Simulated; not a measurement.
# S: a trial structure relaxed, part 3 of 3

The task: take a trial cell of S to zero force and stress.

DFT PBE, scalar-relativistic, plane waves, PAW. The steps go on from the part before.

### 6 Variant: ecutwfc 550 eV, mp_grid.shift [0.5, 0.5, 0.5], dispersion d3bjatm

input.yaml reads:

```yaml
crystal:
  lattice:
    - [3.9901993289, 0.0, 0.0]
    - [-1.9950996644, 3.455613985, 0.0]
    - [0.0, 0.0, 4.4880042324]
  atoms:
    - { symbol: S, position: [0.3333333333, 0.6666666667, 0.5] }
    - { symbol: S, position: [0.6666666667, 0.3333333333, 0.5] }
basis:
  ecutwfc: "550 eV"
kpoints:
  mp_grid: { grid: [18, 18, 12], shift: [0.5, 0.5, 0.5] }
hamiltonian:
  xc: pbe
  dispersion: d3bjatm
scf:
  occupations: { method: gaussian, width: 0.1 }
output:
  forces: true
  eigenvalues: true
  stress: true
```

The run is started by

```
$ dft run input.yaml --threads 1 --pin off --max-ram 2048MiB --backend cpu --events-out ev --progress --plain --runs-dir out
```

Standard output, shortened:

```text
Warning: crystal.symmetry: narrowed to the stabiliser of the k-point mesh — unitary ops 24 → 8; excluded 16 operations that carry a point of the 18×18×12 mesh (shift [0.5, 0.5, 0.5]) off the mesh (the run samples exactly the mesh kpoints.mp_grid names, as under crystal.symmetry.detect: [...]
Warning: RAYON_NUM_THREADS=1 ignored (pool sized by the plan → 1); use --threads N
[...]
Pseudopotentials: kind: paw
Pseudopotential: S, paw, valence charge 6, recommended cutoff 420 eV (normal), S.paw
Functional definition: PBE
[...]
Crystal: 2 atoms, lattice volume = 61.883 Å³
[...]
Free energy (F): -1802.866400 eV
[...]
E sigma→0 (E₀):  -1802.860879 eV
Entropy (-TS):   -0.011042 eV (-5.521 meV/atom)
Fermi energy:    2.253059 eV
[...]
--- Forces (eV/Å), atoms counted from 1 ---
  atom   1  S      0.00082804    -0.00047807     0.00000000
  atom   2  S     -0.00082804     0.00047807     0.00000000
[...]
--- Stress (GPa, compression-positive) ---
       -0.904141       0.068597       0.000000
        0.068597      -0.824932       0.000000
        0.000000       0.000000      -0.964310
  P = ⅓ Tr σ = -0.8978 GPa (-8.978 kbar)
--- Band table (eV; the first three rows and the last of 540) ---
  k-point 0: bands = ["-13.9277", "-6.5185", "-3.3617", "-3.1934", "-1.9129", "2.0710", "2.1419", "3.3084", "5.9683", "10.2281"]
[...]
```

It took 23 s on 1 thread of Arm Neoverse V2, shared host; peak memory 0.7 GiB.

| run | ending | energy change | pressure (GPa) | gap (eV) | force (eV/Å) | cycles | time |
| --- | --- | --- | --- | --- | --- | --- | --- |
| step 5 | converged | 0 | 0.0 | 0.00 | 0.00 | - | 16 s |
| variant | converged | -169.5 meV/atom (offset of the dispersion model) | -0.9 | 0.00 | 0.00 | 7 | 23 s |

Changing the cutoff, k-point mesh and dispersion term moves the energy by -169.5 meV/atom, and the pressure goes from 0.0 to -0.9 GPa. 

### 7 What came out

What follows sums up all 3 parts. Changes of volume or cell count from the first structure of part 1.

| quantity | value |
| --- | --- |
| symmetry at the end (tolerance 0.05 Å) | space group P6/mmm (No. 191) |
| conventional cell | a = 3.990 Å, b = 3.990 Å, c = 4.488 Å, α = 90.00°, β = 90.00°, γ = 120.00° |
| volume | 30.94 Å³/atom |
| energy over the standard state | +0.80 eV/atom |
| gap on the mesh | none (metal) |

What this shows: The space group P6/mmm (No. 191) is kept, and the volume per atom grows by 15.6 % from the first guess. It lies above the element's standard state, so it is metastable at best. No finished test with a distortion of lower symmetry is shown, so the end may be a saddle point. Spin polarisation is off in the runs that give these values; a magnetic solution could lie lower. Layers here are held mostly by dispersion, which this level lacks, so their spacing and the stiffness across them are unreliable there.
